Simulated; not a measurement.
# GaIr: a trial structure relaxed

Where does this trial cell of GaIr go when cell and atoms are let free?

Program: an electronic-structure code. Level of theory: DFT PBE, scalar-relativistic, plane waves, PAW. These are calculated values, not measurements.

## (1) The structure to begin with

Symmetry: P4/mmm, No. 123, tetragonal system. Conventional cell: a = 2.969 Å, b = 2.969 Å, c = 6.734 Å, α = 90.00°, β = 90.00°, γ = 90.00°. Around Ga (site symmetry 4/mmm) lie 4 Ga at 2.97 Å and 2 Ir at 3.37 Å. Around Ir (site symmetry 4/mmm) lie 4 Ir at 2.97 Å and 2 Ga at 3.37 Å.

Structure file:

```cif
data_structure
_symmetry_space_group_name_H-M 'P 1'
_symmetry_Int_Tables_number 1
_cell_length_a 2.9687
_cell_length_b 2.9687
_cell_length_c 6.7336
_cell_angle_alpha 90.000
_cell_angle_beta 90.000
_cell_angle_gamma 90.000
_cell_volume 59.35
loop_
_atom_site_label
_atom_site_type_symbol
_atom_site_fract_x
_atom_site_fract_y
_atom_site_fract_z
_atom_site_occupancy
Ga1 Ga 0.00000 0.00000 0.50000 1
Ir1 Ir 0.00000 0.00000 0.00000 1
```

Recipe of the guess: random cell by space group and Wyckoff sites (P4/mmm, No. 123). Lengths come from tabulated atomic sizes and are only a guess.

## (2) Probe: one point on a coarse mesh

Input file input.yaml:

```yaml
crystal:
  lattice:
    - [2.96870435, 0.0, 0.0]
    - [0.0, 2.96870435, 0.0]
    - [0.0, 0.0, 6.73364981]
  atoms:
    - { symbol: Ga, position: [0.0, 0.0, 0.5] }
    - { symbol: Ir, position: [0.0, 0.0, 0.0] }
basis:
  ecutwfc: 420
kpoints:
  mp_grid: { grid: [6, 6, 4] }
hamiltonian:
  xc: pbe
scf:
  occupations: { method: gaussian, width: 0.1 }
  lower_state_search: "off"
output:
  forces: true
  stress: true
  eigenvalues: true
```

Launch:

```bash
$ dft run input.yaml --threads 1 --pin off --max-ram 2560MiB --backend cpu --events-out ev --progress --plain --runs-dir out
```

What it wrote (excerpt; [...] marks lines left out):

```text
[...]
SCF converged after 7 iterations
Free energy (F): -15714.865892 eV
[...]
E sigma→0 (E₀):  -15714.855150 eV
Entropy (-TS):   -0.021483 eV (-10.741 meV/atom)
Fermi energy:    6.781379 eV
[...]
--- Forces (eV/Å), atoms counted from 1 ---
  atom   1  Ga    -0.00000000     0.00000000     0.00000000
  atom   2  Ir     0.00000000     0.00000000     0.00000000
[...]
--- Stress (GPa, compression-positive) ---
      -19.930873       0.000000       0.000000
        0.000000     -19.930873       0.000000
        0.000000       0.000000     -13.539867
  P = ⅓ Tr σ = -17.8005 GPa (-178.005 kbar)
--- Band table (eV; the first three rows and the last of 30) ---
  k-point 0: bands = ["-84.3226", "-41.1714", "-41.1714", "-41.0081", "-8.2190", "-8.1021", "-7.9829", "-7.9829", "-7.9599", "-0.9256", "2.4240", "3.8974", "5.5624", "5.8797", "6.9245", "6.9245", "7.5021", "13.8392", "15.1506"]
[...]
```

Run time: 3.8 s. Hardware: 1 thread of Intel Xeon at 2.50GHz (Skylake/Cascade Lake), shared host; peak memory 0.35 GiB.

From the probe: pressure -17.8 GPa, largest force 0.00 eV/Å, gap on this mesh none (metal). A cheap, loose relaxation comes first.

## (3) Coarse relaxation

Changes to input.yaml since step 2:

```diff
@@ -21 +21,6 @@
   eigenvalues: true
+relax:
+  adjacent_minimum: "off"
+  f_tol: 0.04
+  max_steps: 70
+  cell: { stress_tol: 0.4 }
```

Launch:

```bash
$ dft run input.yaml --threads 1 --pin off --max-ram 2560MiB --backend cpu --events-out ev --progress --plain --runs-dir out
```

What it wrote:

```text
Warning: RAYON_NUM_THREADS=1 ignored (pool sized by the plan → 1); use --threads N
Engine: dft, x86_64-unknown-linux-gnu
Pseudopotentials: kind: paw
Pseudopotential: Ga, paw, valence charge 13, recommended cutoff 420 eV (normal), Ga.paw
Pseudopotential: Ir, paw, valence charge 17, recommended cutoff 420 eV (normal), Ir.paw
Functional definition: PBE
  parameter kappa = 0.804
  parameter beta = 0.06672455060314922
  exchange = pbe_x(kappa = kappa, mu = beta*pi^2/3)
  correlation = pbe_c(beta = beta)
Crystal: 2 atoms, lattice volume = 59.345 Å³
Basis set: ecut = 420 eV, 1123 PW (Γ), exchange–correlation on 40×40×96 points (8 copies of the dense FFT grid, shifted against one another)
Bands: 19, of which v1, the nominal top of the filled ones, is band 15 counted from 1 (14 counted from 0)
Symmetry: 16 space group operations
Space group: P4/mmm (ITA 123), of the structure as read, at distance tolerance 3.9e-5 Å
k-points: 30 of 144
Non-local potential: Ga, projectors of the file, l = 0: 2, l = 1: 2, l = 2: 3, l = 3: 1
Non-local potential: Ir, projectors of the file, l = 0: 3, l = 1: 2, l = 2: 2, l = 3: 1
PAW form: soft (Blöchl's): semilocal exchange-correlation on the pseudo side does not see the compensation charge
PAW one-centre angular grid: Ga, 590 points (default); XC on 64 Gauss nodes
PAW one-centre angular grid: Ir, 590 points (default); XC on 64 Gauss nodes
Initial density: superposition of atomic densities (neutral atoms: chi_scale 0, normalization atom), corrected by the library's trained network
Initial wavefunctions: pseudopotential atomic-orbital guess
Functional: x = pbe(κ = 0.804, μ = 0.2195149727645171), c = pbe(β = 0.06672455060314922)
SCF iter   1: F=—  HF=-15714.874013 eV  |F-HF|=—  |Δ(HF+E_count)|=         —  Δρ=7.40e-3  dr2=4.86e-2  ethr=1.77e-3  ⟨swp⟩=4.7  Hψ=2303  notcnv=0
preconditioner: auto → LDOS  [metal: Δε(μ)=0.021 eV  Ē_g=10.571 eV  σ=0.100 eV  W_gap=0.12  n_scr=16 (ndim 8)  ℏωp=22.6 eV  f_vac=0.022  D(μ)=4.39/eV (n_scr^D=54)  β→1.0]
SCF iter   2: F=—  HF=-15714.868428 eV  |F-HF|=—  |Δ(HF+E_count)|=   5.59e-3  Δρ=5.53e-3  dr2=1.26e-2  ethr=1.62e-4  ⟨swp⟩=2.4  Hψ=1140  notcnv=0  defer=2
SCF iter   3: F=—  HF=-15714.866275 eV  |F-HF|=—  |Δ(HF+E_count)|=   2.15e-3  Δρ=1.99e-3  dr2=1.60e-3  ethr=4.18e-5  ⟨swp⟩=2.1  Hψ=879  notcnv=0  defer=2
SCF iter   4: F=—  HF=-15714.865924 eV  |F-HF|=—  |Δ(HF+E_count)|=   3.51e-4  Δρ=5.11e-4  dr2=1.47e-4  ethr=5.32e-6  ⟨swp⟩=2.5  Hψ=995  notcnv=0  defer=2
SCF iter   5: F=—  HF=-15714.865926 eV  |F-HF|=—  |Δ(HF+E_count)|=   1.63e-6  Δρ=1.42e-4  dr2=1.34e-5  ethr=4.91e-7  ⟨swp⟩=2.3  Hψ=920  notcnv=0  defer=2
SCF iter   6: F=—  HF=-15714.865891 eV  |F-HF|=—  |Δ(HF+E_count)|=   3.46e-5  Δρ=4.48e-5  dr2=1.10e-6  ethr=4.46e-8  ⟨swp⟩=2.0  Hψ=794  notcnv=0  defer=2
SCF iter   7: F=-15714.865892 eV  HF=-15714.865892 eV  |F-HF|=5.37e-8  |Δ(HF+E_count)|=   3.06e-7  Δρ=1.28e-5  dr2=7.36e-8  ethr=3.33e-10  ⟨swp⟩=3.5  Hψ=2414  notcnv=0
SCF 1 converged in 7 iterations: F = -15714.865892 eV  dr2 = 7.36e-8
relax step   1: F+E_penalty+E_count = -15714.86589180 eV  Δ(F+E_penalty+E_count) = +0.000e0 eV  max|allowed force component| = 1.849e-32 eV/Å  Δτ_max = 0.0000 Å  P = -17.801 GPa  Ω = 59.345 Å³  (7 SCF iters, dr2 threshold 1.00e-7 eV, accepted)
Crystal: 2 atoms, lattice volume = 51.753 Å³
Basis set: ecut = 420 eV, 1017 PW (Γ), exchange–correlation on 40×40×96 points (8 copies of the dense FFT grid, shifted against one another)
Initial density: handed on by an earlier stage of this run
Initial wavefunctions: those handed on with the density
iter 1 solved again at ethr=1.61e-3 eV; its pass at ethr=3.10e-3 eV (dr2=4.82e-1 eV) is discarded
SCF iter   1: F=—  HF=-15715.803697 eV  |F-HF|=—  |Δ(HF+E_count)|=         —  Δρ=1.58e-2  dr2=4.83e-1  ethr=1.61e-3  ⟨swp⟩=1.0  Hψ=3147  notcnv=0
preconditioner: auto → Kerker (q_TF=auto, 2.491 Å⁻¹)  [metal: Δε(μ)=0.023 eV  Ē_g=11.158 eV  σ=0.100 eV  W_gap=0.13  n_scr=16 (ndim 8)  ℏωp=24.2 eV  f_vac=0.000  D(μ)=3.24/eV (n_scr^D=38)]
SCF iter   2: F=—  HF=-15715.751390 eV  |F-HF|=—  |Δ(HF+E_count)|=   5.23e-2  Δρ=3.52e-3  dr2=2.50e-2  ethr=1.61e-3  ⟨swp⟩=2.0  Hψ=657  notcnv=0
SCF iter   3: F=—  HF=-15715.749277 eV  |F-HF|=—  |Δ(HF+E_count)|=   2.11e-3  Δρ=2.65e-3  dr2=8.16e-3  ethr=8.34e-5  ⟨swp⟩=1.0  Hψ=810  notcnv=0
SCF iter   4: F=—  HF=-15715.747922 eV  |F-HF|=—  |Δ(HF+E_count)|=   1.36e-3  Δρ=1.27e-3  dr2=1.06e-3  ethr=2.72e-5  ⟨swp⟩=2.0  Hψ=875  notcnv=0
SCF iter   5: F=—  HF=-15715.747298 eV  |F-HF|=—  |Δ(HF+E_count)|=   6.24e-4  Δρ=5.26e-4  dr2=1.76e-4  ethr=3.54e-6  ⟨swp⟩=2.0  Hψ=719  notcnv=0
SCF iter   6: F=—  HF=-15715.747338 eV  |F-HF|=—  |Δ(HF+E_count)|=   4.03e-5  Δρ=5.55e-4  dr2=4.49e-4  ethr=5.88e-7  ⟨swp⟩=2.0  Hψ=968  notcnv=0
SCF iter   7: F=—  HF=-15715.747322 eV  |F-HF|=—  |Δ(HF+E_count)|=   1.63e-5  Δρ=3.39e-4  dr2=2.45e-4  ethr=5.88e-7  ⟨swp⟩=2.0  Hψ=691  notcnv=0
SCF iter   8: F=—  HF=-15715.747306 eV  |F-HF|=—  |Δ(HF+E_count)|=   1.59e-5  Δρ=6.41e-5  dr2=6.78e-6  ethr=5.88e-7  ⟨swp⟩=1.0  Hψ=565  notcnv=0
SCF iter   9: F=—  HF=-15715.747306 eV  |F-HF|=—  |Δ(HF+E_count)|=   2.87e-7  Δρ=1.72e-5  dr2=5.11e-7  ethr=2.26e-8  ⟨swp⟩=1.1  Hψ=568  notcnv=0
SCF iter  10: F=-15715.747306 eV  HF=-15715.747306 eV  |F-HF|=8.89e-8  |Δ(HF+E_count)|=   5.68e-9  Δρ=8.36e-6  dr2=1.13e-7  ethr=6.67e-10  ⟨swp⟩=4.2  Hψ=1750  notcnv=0
SCF 2 converged in 10 iterations: F = -15715.747306 eV  dr2 = 1.13e-7
relax step   2: F+E_penalty+E_count = -15715.74730564 eV  Δ(F+E_penalty+E_count) = -8.814e-1 eV  max|allowed force component| = 5.583e-29 eV/Å  Δτ_max = 0.0000 Å  P = -18.249 GPa  Ω = 51.753 Å³  energy of the carried Pulay correction = +1.378e-3 eV  (10 SCF iters, dr2 threshold 2.00e-7 eV, accepted)
Crystal: 2 atoms, lattice volume = 44.615 Å³
Basis set: ecut = 420 eV, 889 PW (Γ), exchange–correlation on 40×40×96 points (8 copies of the dense FFT grid, shifted against one another)
iter 1 solved again at ethr=1.13e-3 eV; its pass at ethr=3.10e-3 eV (dr2=3.38e-1 eV) is discarded
SCF iter   1: F=—  HF=-15716.568896 eV  |F-HF|=—  |Δ(HF+E_count)|=         —  Δρ=1.46e-2  dr2=3.38e-1  ethr=1.13e-3  ⟨swp⟩=1.0  Hψ=3467  notcnv=0
preconditioner: auto → none  [metal: Δε(μ)=0.040 eV  Ē_g=11.795 eV  σ=0.100 eV  W_gap=0.22  n_scr=8 (ndim 8)  ℏωp=26.1 eV  f_vac=0.000  D(μ)=2.81/eV (n_scr^D=30)]
SCF iter   2: F=—  HF=-15716.523380 eV  |F-HF|=—  |Δ(HF+E_count)|=   4.55e-2  Δρ=4.71e-3  dr2=2.38e-2  ethr=1.13e-3  ⟨swp⟩=2.0  Hψ=682  notcnv=0
SCF iter   3: F=—  HF=-15716.520492 eV  |F-HF|=—  |Δ(HF+E_count)|=   2.89e-3  Δρ=1.14e-3  dr2=5.10e-4  ethr=7.93e-5  ⟨swp⟩=1.2  Hψ=777  notcnv=0
SCF iter   4: F=—  HF=-15716.520448 eV  |F-HF|=—  |Δ(HF+E_count)|=   4.43e-5  Δρ=3.48e-4  dr2=2.21e-5  ethr=1.70e-6  ⟨swp⟩=2.1  Hψ=798  notcnv=0
SCF iter   5: F=—  HF=-15716.520437 eV  |F-HF|=—  |Δ(HF+E_count)|=   1.12e-5  Δρ=1.59e-4  dr2=7.88e-6  ethr=7.37e-8  ⟨swp⟩=2.1  Hψ=955  notcnv=0
SCF iter   6: F=—  HF=-15716.520437 eV  |F-HF|=—  |Δ(HF+E_count)|=   3.14e-9  Δρ=3.04e-5  dr2=2.36e-7  ethr=2.63e-8  ⟨swp⟩=2.0  Hψ=774  notcnv=0
SCF iter   7: F=—  HF=-15716.520437 eV  |F-HF|=—  |Δ(HF+E_count)|=   2.69e-7  Δρ=1.65e-5  dr2=2.48e-7  ethr=6.67e-10  ⟨swp⟩=5.9  Hψ=2687  notcnv=0
SCF iter   8: F=-15716.520437 eV  HF=-15716.520437 eV  |F-HF|=1.99e-8  |Δ(HF+E_count)|=   6.03e-8  Δρ=5.80e-6  dr2=2.04e-8  ethr=6.67e-10  ⟨swp⟩=2.9  Hψ=2170  notcnv=0
SCF 3 converged in 8 iterations: F = -15716.520437 eV  dr2 = 2.04e-8
relax step   3: F+E_penalty+E_count = -15716.52043691 eV  Δ(F+E_penalty+E_count) = -7.731e-1 eV  max|allowed force component| = 1.941e-31 eV/Å  Δτ_max = 0.0000 Å  P = -14.996 GPa  Ω = 44.615 Å³  energy of the carried Pulay correction = +2.854e-3 eV  (8 SCF iters, dr2 threshold 2.00e-7 eV, accepted)
[... 11 lines left out ...]
relax step   4: F+E_penalty+E_count = -15716.93334285 eV  Δ(F+E_penalty+E_count) = -4.129e-1 eV  max|allowed force component| = 2.958e-31 eV/Å  Δτ_max = 0.0000 Å  P = -7.792 GPa  Ω = 39.365 Å³  energy of the carried Pulay correction = +4.062e-3 eV  (6 SCF iters, dr2 threshold 2.00e-7 eV, accepted)
[... 11 lines left out ...]
relax step   5: F+E_penalty+E_count = -15717.12377271 eV  Δ(F+E_penalty+E_count) = -1.904e-1 eV  max|allowed force component| = 9.861e-32 eV/Å  Δτ_max = 0.0000 Å  P = -3.512 GPa  Ω = 36.775 Å³  energy of the carried Pulay correction = +4.686e-3 eV  (6 SCF iters, dr2 threshold 2.00e-7 eV, accepted)
[... 11 lines left out ...]
relax step   6: F+E_penalty+E_count = -15717.20744873 eV  Δ(F+E_penalty+E_count) = -8.368e-2 eV  max|allowed force component| = 0.000e0 eV/Å  Δτ_max = 0.0000 Å  P = -1.050 GPa  Ω = 35.529 Å³  energy of the carried Pulay correction = +4.990e-3 eV  (6 SCF iters, dr2 threshold 2.00e-7 eV, accepted)
[... 12 lines left out ...]
relax step   7: F+E_penalty+E_count = -15717.26511345 eV  Δ(F+E_penalty+E_count) = -5.766e-2 eV  max|allowed force component| = 3.568e-29 eV/Å  Δτ_max = 0.0000 Å  P = +3.265 GPa  Ω = 34.252 Å³  energy of the carried Pulay correction = +5.298e-3 eV  (7 SCF iters, dr2 threshold 2.00e-7 eV, accepted)
[... 10 lines left out ...]
relax step   8: F+E_penalty+E_count = -15717.27333845 eV  Δ(F+E_penalty+E_count) = -8.225e-3 eV  max|allowed force component| = 3.698e-32 eV/Å  Δτ_max = 0.0000 Å  P = +1.592 GPa  Ω = 34.684 Å³  energy of the carried Pulay correction = +5.177e-3 eV  (6 SCF iters, dr2 threshold 2.00e-7 eV, accepted)
[... 11 lines left out ...]
relax step   9: F+E_penalty+E_count = -15717.27584343 eV  Δ(F+E_penalty+E_count) = -2.505e-3 eV  max|allowed force component| = 1.233e-31 eV/Å  Δτ_max = 0.0000 Å  P = +0.097 GPa  Ω = 35.090 Å³  energy of the carried Pulay correction = +5.066e-3 eV  (7 SCF iters, dr2 threshold 2.00e-7 eV, accepted)
Basis set: ecut = 420 eV, 693 PW (Γ), exchange–correlation on 36×36×72 points (8 copies of the dense FFT grid, shifted against one another)
Initial wavefunctions: pseudopotential atomic-orbital guess (no wavefunctions were taken with the density)
iter 1 solved again at ethr=1.22e-7 eV; its pass at ethr=3.10e-3 eV (dr2=3.67e-5 eV) is discarded
SCF iter   1: F=—  HF=-15717.271600 eV  |F-HF|=—  |Δ(HF+E_count)|=         —  Δρ=7.38e-4  dr2=3.33e-5  ethr=1.22e-7  ⟨swp⟩=3.0  Hψ=3815  notcnv=0
preconditioner: auto → none  [metal: Δε(μ)=0.024 eV  Ē_g=12.944 eV  σ=0.100 eV  W_gap=0.14  n_scr=8 (ndim 8)  ℏωp=29.4 eV  f_vac=0.000  D(μ)=5.38/eV (n_scr^D=76)]
SCF iter   2: F=—  HF=-15717.271567 eV  |F-HF|=—  |Δ(HF+E_count)|=   3.24e-5  Δρ=4.10e-4  dr2=1.38e-5  ethr=1.11e-7  ⟨swp⟩=2.5  Hψ=952  notcnv=0
SCF iter   3: F=—  HF=-15717.271574 eV  |F-HF|=—  |Δ(HF+E_count)|=   6.95e-6  Δρ=8.49e-5  dr2=1.81e-6  ethr=4.61e-8  ⟨swp⟩=2.1  Hψ=863  notcnv=0
SCF iter   4: F=—  HF=-15717.271572 eV  |F-HF|=—  |Δ(HF+E_count)|=   1.95e-6  Δρ=1.93e-5  dr2=4.06e-8  ethr=6.03e-9  ⟨swp⟩=2.0  Hψ=824  notcnv=0
SCF iter   5: F=—  HF=-15717.271572 eV  |F-HF|=—  |Δ(HF+E_count)|=   2.64e-8  Δρ=6.74e-6  dr2=6.75e-9  ethr=1.35e-10  ⟨swp⟩=2.5  Hψ=866  notcnv=0
SCF iter   6: F=—  HF=-15717.271572 eV  |F-HF|=—  |Δ(HF+E_count)|=   1.16e-9  Δρ=3.31e-6  dr2=3.39e-9  ethr=4.27e-12  ⟨swp⟩=4.4  Hψ=2020  notcnv=0
SCF iter   7: F=-15717.271572 eV  HF=-15717.271572 eV  |F-HF|=1.89e-10  |Δ(HF+E_count)|=  4.91e-10  Δρ=7.67e-7  dr2=2.35e-10  ethr=4.27e-12  ⟨swp⟩=3.0  Hψ=1956  notcnv=0
SCF 10 converged in 7 iterations: F = -15717.271572 eV  dr2 = 2.35e-10
relax step  10: F+E_penalty+E_count = -15717.27157221 eV  Δ(F+E_penalty+E_count) = +4.271e-3 eV  max|allowed force component| = 1.233e-31 eV/Å  Δτ_max = 0.0000 Å  P = +0.072 GPa  Ω = 35.090 Å³  stress off target by 2.91e-1 GPa  SCF on the basis re-selected at this cell (its energy is not comparable with the rows above)  (7 SCF iters)
basis re-selected at this cell: Δ(F+E_penalty+E_count) = +4.271e-3 eV, ΔP = -0.025 GPa vs the last step (what re-selecting the basis moved, of the pressure what is left beyond the Pulay correction that the steps carried, after the strain that the cell walked since its last selection, with what the two solves' SCF thresholds leave and, on support functions, any second-order correction that the steps lacked; it is no measure of the basis error at this ecutwfc). The dense FFT grid was sized anew with the basis: this SCF ran on 18×18×36 points, the steps before it on 20×20×48, so part of this shift can come from that change (see relax.cell in the input reference). This SCF's stress stands 2.91e-1 GPa from its target on what of the cell is left free (relax.cell.stress_tol is 4.00e-1 GPa) and its largest allowed force component is 1.23e-31 eV/Å (relax.f_tol is 4.00e-2 eV/Å): within both
SCF converged after 7 iterations
Free energy (F): -15717.271572 eV
Harris-Foulkes:  -15717.271572 eV  (|F-HF|=1.89e-10)
Internal energy: -15717.244657 eV  (E = F + TS)
E sigma→0 (E₀):  -15717.258115 eV
Entropy (-TS):   -0.026915 eV (-13.457 meV/atom)
Fermi energy:    14.747584 eV
--- Per-component energies (eV) ---
  E_band       = -218.402497
  E_kinetic    = 737.767313
  E_local      = -3244.876001  (includes V_loc(G=0)·N_el)
  E_nonlocal   = 496.457852
  E_hartree    = 1393.655239
  E_xc         = -336.349922
  E_vxc        = -356.893060  (∫ρ·V_xc dr)
  E_paw        = -11209.420345  (= ΣΔE_a)
  E_vpaw       = -638.168838  (= ΣTr[D̂ρ^β])
  E_aug_tail   = -0.000049  (compensation charges beyond the density's cutoff)
  E_ewald      = -3554.478747
  E_smearing   = -0.026915  (= −TS)
  E_closure    = -0.000000  (closes the sum)
  Σ components = -15717.271572   (vs F -15717.271572, Δ=0.00e0)
--- Forces (eV/Å), atoms counted from 1 ---
  atom   1  Ga    -0.00000000    -0.00000000     0.00000000
  atom   2  Ir     0.00000000     0.00000000     0.00000000
  max |Σ_I F_I| component: 1.48e-31 eV/Å
--- Stress (GPa, compression-positive) ---
        0.253861       0.000000       0.000000
        0.000000       0.253861       0.000000
        0.000000       0.000000      -0.290533
  P = ⅓ Tr σ = 0.0724 GPa (0.724 kbar)
--- Band table (eV; the first three rows and the last of 30) ---
  k-point 0: bands = ["-76.9105", "-33.8500", "-33.5369", "-33.5369", "-0.4254", "-0.2370", "0.1420", "0.1420", "0.1730", "4.2695", "8.9317", "10.0120", "12.1963", "14.6847", "14.6847", "15.2421", "16.1569", "25.1917", "25.1917"]
  k-point 1: bands = ["-76.9105", "-33.8506", "-33.5369", "-33.5369", "-0.4251", "-0.2099", "0.1450", "0.1450", "0.1730", "4.6790", "8.4006", "10.0116", "10.7959", "14.6268", "14.6268", "16.1567", "17.8335", "25.6960", "25.6960"]
  k-point 2: bands = ["-76.9105", "-33.8513", "-33.5369", "-33.5369", "-0.4249", "-0.1836", "0.1479", "0.1479", "0.1730", "5.3538", "7.4084", "10.0111", "10.2473", "14.5703", "14.5703", "16.1565", "20.9446", "23.5883", "26.3640"]
  k-point 29: bands = ["-76.8498", "-34.0068", "-34.0068", "-33.7467", "-0.2767", "-0.0491", "-0.0491", "0.1250", "0.3309", "9.8371", "11.2296", "11.2296", "12.3827", "15.3385", "16.9365", "16.9365", "17.9274", "20.1013", "20.3610"]
--- Relaxed structure (9 steps of the walk, 9 accepted, 1 SCFs on fresh bases) ---
  F+E_penalty+E_count = -15717.27157221 eV   max|allowed force component| = 1.233e-31 eV/Å   (the final SCF, on the basis selected at the relaxed cell)
  cell:  # Å, volume = 35.0895 Å³
    - [2.6498441018093373, 1.9788508486953186e-33, 0.0]
    - [1.9788508486953186e-33, 2.6498441018093373, 0.0]
    - [0.0, 0.0, 4.9973137021008105]
  atoms:
    - { symbol: Ga, position: [-4.5614831673867265e-35, 1.0136629260859535e-36, 0.4999999999999999] }
    - { symbol: Ir, position: [4.5614831673867265e-35, -1.0136629260859535e-36, 0.0] }
```

Wall time 46 s (1 thread of Intel Xeon at 2.50GHz (Skylake/Cascade Lake), shared host); peak memory 0.37 GiB.

The steps of the relaxation:

```csv
step,energy from step 1 (eV/cell),largest force component (eV/Å),pressure (GPa),volume (Å³)
1,0.0000,0.0000,-17.80,59.35
2,-0.8814,0.0000,-18.25,51.75
3,-1.6545,0.0000,-15.00,44.61
4,-2.0675,0.0000,-7.79,39.36
5,-2.2579,0.0000,-3.51,36.77
6,-2.3416,0.0000,-1.05,35.53
7,-2.3992,0.0000,3.26,34.25
8,-2.4074,0.0000,1.59,34.68
9,-2.4100,0.0000,0.10,35.09
10,-2.4057,0.0000,0.07,35.09
```

Step 1 is the start. Step 10 repeats the geometry before it on a plane-wave basis chosen anew for that cell, so its energy need not be comparable with the rows above.

|  | before | after | change |
| --- | --- | --- | --- |
| a (Å) | 2.969 | 2.650 | -10.7 % |
| b (Å) | 2.969 | 2.650 | -10.7 % |
| c (Å) | 6.734 | 4.997 | -25.8 % |
| volume (Å³/atom) | 29.67 | 17.54 | -40.9 % |
| shortest distance (Å) | 2.969 | 2.499 | -15.8 % |
| space group (0.01 Å) | P4/mmm | P4/mmm | same |

Forces and stress were held to the start's 16 operations: a distortion of lower symmetry was not tested.

## (4) Spin check on a coarse mesh

Input file input.yaml:

```yaml
crystal:
  lattice:
    - [2.6498441018, 0.0, 0.0]
    - [0.0, 2.6498441018, 0.0]
    - [0.0, 0.0, 4.9973137021]
  atoms:
    - { symbol: Ga, position: [0.0, 0.0, 0.5] }
    - { symbol: Ir, position: [0.0, 0.0, 0.0], spin: 1.0 }
basis:
  ecutwfc: 420
kpoints:
  mp_grid: { grid: [6, 6, 4] }
hamiltonian:
  xc: pbe
scf:
  occupations: { method: gaussian, width: 0.1 }
  lower_state_search: "off"
output:
  forces: true
  stress: true
  eigenvalues: true
  populations: true
magnetization:
  spin_polarized: true
```

Launch:

```bash
$ dft run input.yaml --threads 1 --pin off --max-ram 2560MiB --backend cpu --events-out ev --progress --plain --runs-dir out
```

What it wrote (excerpt; [...] marks lines left out):

```text
[...]
SCF converged after 21 iterations
Magnetization: 0.7026 μB (15.3513 up, 14.6487 down)
Absolute magnetization: 0.7043 μB (∫|ρ↑−ρ↓|, with the PAW one-centre terms)
Spin contamination: 0.0024 ħ² per cell (⟨S²⟩ above its minimum at these occupations)
Per-site moments (μB) at R_I (Å): [(0.02143284310745723, 1.0306959510581248), (0.5552349985675185, 1.0306959510581248)]
Free energy (F): -15717.288670 eV
[...]
E sigma→0 (E₀):  -15717.284710 eV
Entropy (-TS):   -0.007919 eV (-3.960 meV/atom)
Fermi energy:    14.777411 eV
[...]
--- Forces (eV/Å), atoms counted from 1 ---
  atom   1  Ga    -0.00000000     0.00000000     0.00000000
  atom   2  Ir    -0.00000000    -0.00000000     0.00000000
[...]
--- Stress (GPa, compression-positive) ---
        1.252570       0.000000       0.000000
        0.000000       1.252570       0.000000
        0.000000       0.000000      -1.456190
  P = ⅓ Tr σ = 0.3496 GPa (3.496 kbar)
--- Band table (eV; the first three rows and the last of 60) ---
  k-point 0 ↑: bands = ["-77.0422", "-34.0242", "-33.7094", "-33.7094", "-0.4364", "-0.2474", "0.1331", "0.1331", "0.1631", "4.2240", "8.8400", "9.8922", "12.1624", "14.4280", "14.4280", "15.1377", "15.9127", "25.1494", "25.1494", "28.0332"]
[...]
--- Löwdin populations: 2 sites ---
  site symbol       q [e]    m [muB]
     0     Ga     13.2347     0.0585
     1     Ir     16.6432     0.6435
  spilling = 0.004069 (of n_electrons = 30.000000)
```

It took 11 s on 1 thread of Intel Xeon at 2.50GHz (Skylake/Cascade Lake), shared host; peak memory 0.33 GiB.

Site by site:

```
atom  moment in the atom's sphere (μB)  Löwdin electrons
 Ga1                              0.02             13.23
 Ir2                              0.56             16.64
```

The same cell is solved with trial moments on Ir. The largest site moment that stays is 0.56 μB and the cell's total 0.70 μB. The workflow keeps spin only above 0.25 μB on a site, so spin is kept from here on.

(Continued in part 2 of 2.)
